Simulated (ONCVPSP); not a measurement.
**An ONCV potential for holmium, from input to tests**

Do these settings give a usable potential? It is generated, then checked for transferability, scattering, ghosts and hardness.

The numbers are computed with ONCVPSP 4.0.1 (LDA (Perdew-Wang 92), scalar-relativistic, spin-unpolarised reference atom).

### 1 The design

The settings as typed:

```json
{
 "element": "holmium (Ho, Z = 67)",
 "type": "optimised norm-conserving Vanderbilt (ONCV)",
 "frozen core": "[Kr] 4d10",
 "valence charge": "21",
 "reference configuration": "4f11 5s2 5p6 6s1.5 (charge +0.5)",
 "partial waves": "5s+6s: rc 2.35 bohr, ncon 4, nbas 9, qcut 4.4 1/bohr, 3 projectors, debl 0.8 Ha; 5p: rc 1.40 bohr, ncon 4, nbas 7, qcut 5.7 1/bohr, 1 projector; d scattering state at 0.42 Ha: rc 2.50 bohr, ncon 4, nbas 7, qcut 4 1/bohr, 3 projectors, debl 2.4 Ha; 4f: rc 0.90 bohr, ncon 3, nbas 8, qcut 21.6 1/bohr, 2 projectors, debl 3.9 Ha",
 "local potential": "polynomial inside 0.80 bohr (lpopt 5, dvloc0 0 Ha)",
 "core correction": "Teter function, fcfact 3.25, rcfact 1.25"
}
```

An earlier all-electron run gives the scale for the radii.

All-electron outer shells of the reference configuration (LDA (PZ), scalar-relativistic, ld1.x):

```
shell  level (eV)  outermost node (bohr)  outermost maximum (bohr)
   5s      -53.70                   0.62                      1.13
   5p      -29.16                   0.66                      1.29
   6s       -6.50                   1.54                      3.26
   4f       -6.50                      –                      0.52
   5d       -3.98                   0.75                      2.06
   6p       -3.30                   1.88                      4.35
```

### 2 Generating the potential

File Ho.dat:

```
# ATOM AND REFERENCE CONFIGURATION
# atsym  z   nc   nv     iexc    psfile
  Ho 67.00    9    4  -001012      upf
#
#   n    l    f
    1    0    2.00
    2    0    2.00
    2    1    6.00
    3    0    2.00
    3    1    6.00
    3    2   10.00
    4    0    2.00
    4    1    6.00
    4    2   10.00
    4    3   11.00
    5    0    2.00
    5    1    6.00
    6    0    1.50
#
# PSEUDOPOTENTIAL AND OPTIMIZATION
# lmax
    3
#
#   l,   rc,      ep,       ncon, nbas, qcut
    0    2.35    0.00    4    9    4.40
    1    1.40    0.00    4    7    5.70
    2    2.50    0.42    4    7    4.00
    3    0.90    0.00    3    8   21.60
#
# LOCAL POTENTIAL
# lloc, lpopt,  rc(5),   dvloc0
    4    5    0.80    0.00
#
# VANDERBILT-KLEINMAN-BYLANDER PROJECTORs
# l, nproj, debl
    0    3    0.80
    1    1    0.90
    2    3    2.40
    3    2    3.90
#
# MODEL CORE CHARGE
# icmod, fcfact, rcfact
    3    3.25    1.25
#
# LOG DERIVATIVE ANALYSIS
# epsh1, epsh2, depsh
   -3.00    5.00    0.02
#
# OUTPUT GRID
# rlmax, drl
    6.00    0.01
#
# TEST CONFIGURATIONS
# ncnf
    4
# nvcnf
#   n    l    f
    4
    4    3   11.00
    5    0    2.00
    5    1    6.00
    6    0    2.00
#
    4
    4    3   11.00
    5    0    2.00
    5    1    6.00
    6    0    1.00
#
    4
    4    3   11.00
    5    0    2.00
    5    1    6.00
    6    0    0.00
#
    4
    4    3   10.00
    5    0    2.00
    5    1    6.00
    6    0    2.00
#
```

The run is started by

```console
$ oncvpsp.x < Ho.dat > Ho.out
```

Output in Ho.out (without the consistency checks and plot data):

```text
ONCVPSP  (Optimized Norm-Conservinng Vanderbilt PSeudopotential)
scalar-relativistic version 4.0.1

#   n    l    f        energy (Ha)
    1    0    2.00    -2.0378809E+03
    2    0    2.00    -3.4100386E+02
    2    1    6.00    -3.0223014E+02
    3    0    2.00    -7.6229970E+01
    3    1    6.00    -6.4382700E+01
    3    2   10.00    -4.9323186E+01
    4    0    2.00    -1.5127913E+01
    4    1    6.00    -1.1227224E+01
    4    2   10.00    -5.9586686E+00
    4    3   11.00    -2.3895753E-01
    5    0    2.00    -1.9736981E+00
    5    1    6.00    -1.0720025E+00
    6    0    1.50    -2.3876906E-01

Reference configufation results
  iterations    35
  all-electron total energy (Ha)   -1.26081747D+04

Begin loop to  construct optimized pseudo wave functions
and semi-local pseudopoentials for all angular momenta

   Wellstate for l =  0  n =  7
     eigenvalue =   0.5612
     asymptotic potential =   1.0612
     half-point radius =  4.9847

Calculating optimized projector #   1

 for l=   0

    Fraction of norm inside rc  0.980840
    Optimizing pswf for qcut=   4.40 a_B^-1,  ecut=   9.69 Ha
    Residual kinetic energy error=  1.18D-05 Ha

    Energy error per electron        Cutoff
         Ha          eV             Ha
         0.01000     0.27211        3.26
         0.00100     0.02721        4.31
         0.00010     0.00272        6.57
         0.00001     0.00027       10.46

Calculating optimized projector #   2

 for l=   0

    Fraction of norm inside rc  0.106516
    Optimizing pswf for qcut=   4.40 a_B^-1,  ecut=   9.69 Ha
    Residual kinetic energy error=  4.44D-05 Ha

    Energy error per electron        Cutoff
         Ha          eV             Ha
         0.01000     0.27211        2.55
         0.00100     0.02721        4.17
         0.00010     0.00272        8.73
         0.00001     0.00027       23.88

Calculating optimized projector #   3

 for l=   0

    Fraction of norm inside rc  0.162548
    Optimizing pswf for qcut=   4.40 a_B^-1,  ecut=   9.69 Ha
    Residual kinetic energy error=  1.80D-04 Ha

    Energy error per electron        Cutoff
         Ha          eV             Ha
         0.01000     0.27211        3.13
         0.00100     0.02721        7.45
         0.00010     0.00272       10.84
         0.00001     0.00027       24.90

Calculating optimized projector #   1

 for l=   1

    Fraction of norm inside rc  0.455796
    Optimizing pswf for qcut=   5.71 a_B^-1,  ecut=  16.28 Ha
    Residual kinetic energy error=  5.78D-03 Ha

    Energy error per electron        Cutoff
         Ha          eV             Ha
         0.01000     0.27211       14.40
         0.00100     0.02721       50.51
         0.00010     0.00272       71.43
         0.00001     0.00027       82.75

WARNING wellstate: moderately localized bound state found for n= 5 l=  2
WARNING scattering state with energy  0.05000000
WARNING will be used for the first projector

   Wellstate for l =  2  n =  6
     eigenvalue =   0.0500
     asymptotic potential =   0.5500
     half-point radius = 13.2373

   Wellstate for l =  2  n =  8
     eigenvalue =   2.4500
     asymptotic potential =   2.9500
     half-point radius =  4.9606

   Wellstate for l =  2  n =  9
     eigenvalue =   4.8500
     asymptotic potential =   5.3500
     half-point radius =  4.4147

Calculating optimized projector #   1

 for l=   2

    Fraction of norm inside rc  0.129937
    Optimizing pswf for qcut=   4.00 a_B^-1,  ecut=   7.99 Ha
    Residual kinetic energy error=  3.21D-04 Ha

    Energy error per electron        Cutoff
         Ha          eV             Ha
         0.01000     0.27211        4.72
         0.00100     0.02721        6.94
         0.00010     0.00272       12.98
         0.00001     0.00027       25.79

Calculating optimized projector #   2

 for l=   2

    Fraction of norm inside rc  0.150321
    Optimizing pswf for qcut=   4.00 a_B^-1,  ecut=   7.99 Ha
    Residual kinetic energy error=  1.02D-02 Ha

    Energy error per electron        Cutoff
         Ha          eV             Ha
         0.01000     0.27211        8.02
         0.00100     0.02721       13.34
         0.00010     0.00272       29.89
         0.00001     0.00027       36.21

Calculating optimized projector #   3

 for l=   2

    Fraction of norm inside rc  0.123852
    Optimizing pswf for qcut=   4.00 a_B^-1,  ecut=   7.99 Ha
    Residual kinetic energy error=  1.16D-01 Ha

    Energy error per electron        Cutoff
         Ha          eV             Ha
         0.01000     0.27211        9.64
         0.00100     0.02721       12.44
         0.00010     0.00272       29.59
         0.00001     0.00027       46.89

   Wellstate for l =  3  n =  6
     eigenvalue =   3.6610
     asymptotic potential =   4.1610
     half-point radius =  2.5750

Calculating optimized projector #   1

 for l=   3

    Fraction of norm inside rc  0.659065
    Optimizing pswf for qcut=  21.58 a_B^-1,  ecut= 232.86 Ha
    Residual kinetic energy error=  2.44D-05 Ha

    Energy error per electron        Cutoff
         Ha          eV             Ha
         0.01000     0.27211      147.39
         0.00100     0.02721      171.13
         0.00010     0.00272      191.73

Calculating optimized projector #   2

 for l=   3

    Fraction of norm inside rc  0.046340
    Optimizing pswf for qcut=  21.58 a_B^-1,  ecut= 232.86 Ha
    Residual kinetic energy error=  5.84D-08 Ha

    Energy error per electron        Cutoff
         Ha          eV             Ha
         0.01000     0.27211      134.82
         0.00100     0.02721      163.43
         0.00010     0.00272      185.60
         0.00001     0.00027      203.92

Construct Vanderbilt / Kleinmman-Bylander projectors

B matrix Hermiticity error, ll=   0
   1   2    1.5644E-04
   1   3   -2.7032E-04
   2   3    3.1006E-05

  Orthonormal projector coefficients  2.4474E+01  3.4436E+00  6.4240E-01

B matrix Hermiticity error, ll=   2
   1   2   -6.1716E-05
   1   3    8.8023E-05
   2   3    1.5415E-04

  Orthonormal projector coefficients  1.0065E+02  4.1666E+00 -1.6205E+00

B matrix Hermiticity error, ll=   3
   1   2   -8.7721E-04

  Orthonormal projector coefficients -3.0202E+01 -7.9833E+00

Model core correction analysis
  based on d2Exc/dn_idn_j

d2excae - all-electron derivatives

   -1.877083D-02   -1.187577D-02   -9.133921D-03   -1.534057D-03
   -1.187561D-02   -2.340632D-02   -2.070710D-02   -1.941138D-03
   -9.133775D-03   -2.070707D-02   -2.118653D-02   -3.863150D-03
   -1.533618D-03   -1.940998D-03   -3.862214D-03   -3.008348D-02

d2excps - pseudofunction derivatives with no core correction

   -4.038452D-02   -2.284584D-02   -1.172294D-02   -2.386969D-03
   -2.284600D-02   -2.361326D-02   -1.982132D-02   -2.101110D-03
   -1.172284D-02   -1.982113D-02   -2.317141D-02   -3.781453D-03
   -2.386563D-03   -2.100991D-03   -3.780517D-03   -3.010065D-02

rms 2nd derivative error    6.746860E-03

rmatch, rhocmatch    0.8283   18.4513

Teter function model core charge with specified parameters

d2excps - pseudofunction derivatives with core correction

   -3.201137D-02   -1.897673D-02   -1.064400D-02   -2.067804D-03
   -1.897674D-02   -2.076959D-02   -1.882534D-02   -1.879147D-03
   -1.064385D-02   -1.882513D-02   -2.255358D-02   -3.720385D-03
   -2.067376D-03   -1.878998D-03   -3.719447D-03   -3.008214D-02

rms 2nd derivative error    4.310195E-03

Pseudoatom total energy -170.100753

Diagnostic tests using Vanderbilt-Kleinman-Bylander pseudopotentials
  1 or more projectors used as specified by nproj input data

   l    rcore       rmatch      e in        delta e   norm test  slope test

   0   2.3595022   2.4311418  -1.9736981   0.0000011   1.0001510   1.0001387
   0   2.3595022   2.4311418  -0.2387691   0.0000008   1.0000210   1.0000171
   0   2.3595022   2.4311418   0.5612309   0.0000077   1.0001387   1.0001387

   1   1.4021551   1.4447276  -1.0720025  -0.0000097   1.0000003   1.0000371

   2   2.5049565   2.5810124   0.0500000  -0.0000001   1.0000803   1.0000803
   2   2.5049565   2.5810124   2.4500000   0.0000362   1.0001524   1.0001524
   2   2.5049565   2.5810124   4.8500000   0.0000076   1.0003998   1.0003998

   3   0.9006281   0.9279731  -0.2389575   0.0000576   1.0003343   1.0002204
   3   0.9006281   0.9279731   3.6610425   0.0000317   1.0008243   1.0008243

 Testing for bound ghosts
   n   l    E NL Schr. Eq   E Basis Diag.   E Cutoff

       0                       -7.970619     80.90  WARNING - GHOST(-)
   1   0       -1.973697       -1.973693     80.90
   2   0       -0.238768       -0.225679     80.90

       1                       -5.333066     78.03  WARNING - GHOST(-)
   2   1       -1.072012       -1.069365     78.03

   3   2       -0.146148       -0.141310     55.12

   4   3       -0.238900       -0.219009    478.84

 Testing for highly-localized positive-energy ghosts
       l    <radius>/rc     E Basis Diag.   E Cutoff

       2        0.267527      102.887014     55.12  WARNING - GHOST(+)

Test configuration 0

   n   l     f        eae           eps        diff
   1   0  2.0000-2037.88094822
   2   0  2.0000 -341.00386414
   2   1  6.0000 -302.23013605
   3   0  2.0000  -76.22997018
   3   1  6.0000  -64.38270009
   3   2 10.0000  -49.32318557
   4   0  2.0000  -15.12791316
   4   1  6.0000  -11.22722377
   4   2 10.0000   -5.95866861
   4   3 11.0000   -0.23895753   -0.23889992    5.76D-05
   5   0  2.0000   -1.97369807   -1.97369701    1.06D-06
   5   1  6.0000   -1.07200248   -1.07201213   -9.65D-06
   6   0  1.5000   -0.23876906   -0.23876827    7.97D-07

    Total energies and differences
      AE_ref= -1.26081747D+04  AE_tst= -1.26081747D+04  dif=  0.00D+00
      PS_ref= -1.70100753D+02  PS_tst= -1.70100753D+02  dif= -3.13D-13
      PSP excitation error=  3.13D-13

Test configuration 1

   n   l     f        eae           eps        diff
   1   0  2.0000-2037.76526043
   2   0  2.0000 -340.88858056
   2   1  6.0000 -302.11479225
   3   0  2.0000  -76.11526469
   3   1  6.0000  -64.26798218
   3   2 10.0000  -49.20841192
   4   0  2.0000  -15.01294586
   4   1  6.0000  -11.11216368
   4   2 10.0000   -5.84347317
   4   3 11.0000   -0.12351623   -0.12326062    2.56D-04
   5   0  2.0000   -1.85706143   -1.85733511   -2.74D-04
   5   1  6.0000   -0.95563991   -0.95569914   -5.92D-05
   6   0  2.0000   -0.14481748   -0.14483344   -1.60D-05

    Total energies and differences
      AE_ref= -1.26081747D+04  AE_tst= -1.26082707D+04  dif= -9.60D-02
      PS_ref= -1.70100753D+02  PS_tst= -1.70196365D+02  dif= -9.56D-02
      PSP excitation error= -4.00D-04

Test configuration 2

   n   l     f        eae           eps        diff
   1   0  2.0000-2038.00829892
   2   0  2.0000 -341.13057042
   2   1  6.0000 -302.35691782
   3   0  2.0000  -76.35589093
   3   1  6.0000  -64.50863609
   3   2 10.0000  -49.44919471
   4   0  2.0000  -15.25415968
   4   1  6.0000  -11.35358723
   4   2 10.0000   -6.08519938
   4   3 11.0000   -0.36571770   -0.36597893   -2.61D-04
   5   0  2.0000   -2.10185733   -2.10153731    3.20D-04
   5   1  6.0000   -1.19960547   -1.19953153    7.39D-05
   6   0  1.0000   -0.33890062   -0.33886843    3.22D-05

    Total energies and differences
      AE_ref= -1.26081747D+04  AE_tst= -1.26080304D+04  dif=  1.44D-01
      PS_ref= -1.70100753D+02  PS_tst= -1.69956544D+02  dif=  1.44D-01
      PSP excitation error=  1.42D-04

Test configuration 3

   n   l     f        eae           eps        diff
   1   0  2.0000-2038.29116349
   2   0  2.0000 -341.41148202
   2   1  6.0000 -302.63803572
   3   0  2.0000  -76.63455225
   3   1  6.0000  -64.78733879
   3   2 10.0000  -49.72810476
   4   0  2.0000  -15.53372133
   4   1  6.0000  -11.63347118
   4   2 10.0000   -6.36553896
   4   3 11.0000   -0.64649178   -0.64784412   -1.35D-03
   5   0  2.0000   -2.38627640   -2.38514418    1.13D-03
   5   1  6.0000   -1.48183516   -1.48148745    3.48D-04

    Total energies and differences
      AE_ref= -1.26081747D+04  AE_tst= -1.26075887D+04  dif=  5.86D-01
      PS_ref= -1.70100753D+02  PS_tst= -1.69514893D+02  dif=  5.86D-01
      PSP excitation error=  1.75D-04

Test configuration 4

   n   l     f        eae           eps        diff
   1   0  2.0000-2038.33180408
   2   0  2.0000 -341.47546841
   2   1  6.0000 -302.69897454
   3   0  2.0000  -76.72763546
   3   1  6.0000  -64.87981270
   3   2 10.0000  -49.81789193
   4   0  2.0000  -15.61392875
   4   1  6.0000  -11.70840317
   4   2 10.0000   -6.43207163
   4   3 10.0000   -0.67690228   -0.67836044   -1.46D-03
   5   0  2.0000   -2.33119386   -2.35036971   -1.92D-02
   5   1  6.0000   -1.39551801   -1.39156974    3.95D-03
   6   0  2.0000   -0.39649010   -0.39753104   -1.04D-03

    Total energies and differences
      AE_ref= -1.26081747D+04  AE_tst= -1.26078808D+04  dif=  2.94D-01
      PS_ref= -1.70100753D+02  PS_tst= -1.69808379D+02  dif=  2.92D-01
      PSP excitation error=  1.52D-03
```

It took 5.4 s on 1 thread of Intel Xeon 6975P-C, shared host.

The projector energies used in the d channel were 0.050, 2.450, 4.850 Ha; the program set a typed value aside.

Partial waves on a coarse radial grid (AE all-electron, PS pseudo):

```csv
r (bohr),5p AE,5p PS
0.125,0.2180,0.0109
0.250,0.0574,0.0487
0.375,-0.4151,0.1199
0.500,-0.4108,0.2203
0.625,-0.1052,0.3408
0.750,0.2575,0.4779
0.875,0.5584,0.6280
1.000,0.7643,0.7721
1.125,0.8812,0.8785
1.250,0.9277,0.9271
1.375,0.9238,0.9237
1.500,0.8863,0.8863
1.625,0.8285,0.8285
1.750,0.7598,0.7598
1.875,0.6868,0.6868
2.000,0.6139,0.6139
2.125,0.5440,0.5440
2.250,0.4786,0.4787
2.375,0.4187,0.4188
2.500,0.3646,0.3646
2.625,0.3163,0.3163
2.750,0.2735,0.2735
2.875,0.2358,0.2358
3.000,0.2028,0.2028
3.125,0.1741,0.1741
3.250,0.1492,0.1492
```

Densities times 4π (e/bohr³); a dash where the program caps the true core:

```csv
r (bohr),pseudo valence,true core,model core
0.125,4.994,–,57.26
0.375,71.89,263.8,39.4
0.625,41.01,84.33,18.11
0.875,16.03,12.66,5.161
1.125,8.801,1.613,0.7623
1.375,4.9,0.2069,0.03146
1.625,2.531,0.02761,0.0006565
1.875,1.258,0.003825,0.0005223
2.125,0.6283,0.0005474,1.465e-05
2.375,0.3305,8.022e-05,3.66e-05
2.625,0.1896,1.205e-05,6.298e-07
2.875,0.1198,1.794e-06,4.784e-06
3.125,0.08222,3e-07,0
```

### 3 The configuration tests of the same run

4 tests are set aside: for configurations with 4f electrons this program's all-electron energy can differ from that of ld1.x by tens of meV, so the printed difference can't be read as the potential's error alone.

### 4 Logarithmic derivatives

Taken from the files of the generation run. The phase is arctan(r·R′/R) of the radial function R, unwrapped, with energies in Ha. A pole is an energy at which the radial function vanishes at the test radius. The pseudo phase is shifted by a multiple of π to meet the all-electron one at the reference energy. Levels narrower than the energy grid can be missing from the poles. The last column is the largest difference on the grid between −0.5 and +0.5 Ha.

| channel | radius (bohr) | reference (Ha) | poles AE | poles PS | window around the reference with phases within 0.05 rad (Ha) | largest difference near zero (rad) |
| --- | --- | --- | --- | --- | --- | --- |
| s | 2.39 | -0.24 | -1.87, 2.51 | -1.87, 2.51 | below 4.8 | 0.000 |
| p | 1.42 | -1.07 | 2.61 | 2.51 | the whole range | 0.001 |
| d | 2.54 | 0.05 | 0.52, 4.29 | 0.52, 4.29 | the whole range | 0.000 |
| f | 0.91 | -0.24 | 2.29 | 2.29 | the whole range | 0.000 |

Phases (rad) along the scan:

```
E (Ha)    p AE    p PS    f AE    f PS
 -2.98   0.676   0.685   0.558   0.558
 -2.54   0.376   0.382   0.353   0.353
 -2.10  -0.062  -0.060   0.077   0.077
 -1.66  -0.529  -0.528  -0.254  -0.254
 -1.22  -0.873  -0.873  -0.583  -0.583
 -0.78  -1.091  -1.091  -0.855  -0.855
 -0.34  -1.230  -1.230  -1.057  -1.057
  0.10  -1.324  -1.325  -1.205  -1.205
  0.54  -1.393  -1.394  -1.315  -1.315
  0.98  -1.445  -1.446  -1.399  -1.399
  1.42  -1.487  -1.489  -1.467  -1.467
  1.86  -1.521  -1.525  -1.523  -1.523
  2.30  -1.552  -1.557  -1.571  -1.571
  2.74  -1.579  -1.586  -1.614  -1.614
  3.18  -1.604  -1.614  -1.654  -1.654
  3.62  -1.629  -1.642  -1.691  -1.691
  4.06  -1.653  -1.672  -1.728  -1.728
  4.50  -1.679  -1.705  -1.764  -1.764
  4.94  -1.706  -1.744  -1.802  -1.802
```

### 5 Plane-wave cutoff and ghosts

Read off the output, the cutoffs (Ha) at which the residual kinetic energy of the hardest occupied pseudo-wave falls to 1 and 0.1 mHa per electron: 171 Ha and 192 Ha.

The program's own ghost test: GHOST(-) flagged for s at -216.9 eV, p at -145.1 eV; GHOST(+) flagged for d at 2799.7 eV.

Cutoff (Ha) at which the first wave of each channel reaches a given error (Ha per electron):

```
  error    s     p     d      f
1.0e-02  3.3  14.4   4.7  147.4
3.2e-03  3.8  19.7   5.9  159.9
1.0e-03  4.3  50.5   6.9  171.1
3.2e-04  5.2  64.3   8.0  180.5
1.0e-04  6.6  71.4  13.0  191.7
3.2e-05  8.6  76.7  22.5  207.7
```

### 6 Summary of results

```
                                                quantity                                                         value
  cutoffs for 1 and 0.1 mHa per electron, occupied waves                                             171 Ha and 192 Ha
                                            bound ghosts                              s at -216.89 eV, p at -145.12 eV
                                          GHOST(+) flags  none at low energy (1 near or above the test basis's cutoff)
largest phase difference near zero energy, channels read                                                     0.001 rad
 rms error of d²Exc/dn², without and with the model core                                             6.75 and 4.31 mHa
                 projector energies reset by the program                                     d: 0.050, 2.450, 4.850 Ha
```

It has a bound ghost (s, p), a state that the atom doesn't have, and that rules the file out. The potential is very hard: the looser tolerance needs 171 Ha. At the looser tolerance the 4f wave is the slowest; 5p needs 51 Ha. Near zero energy the phases of the channels with partial waves agree within 0.001 rad. These are tests on the free atom; a crystal test is still owed.
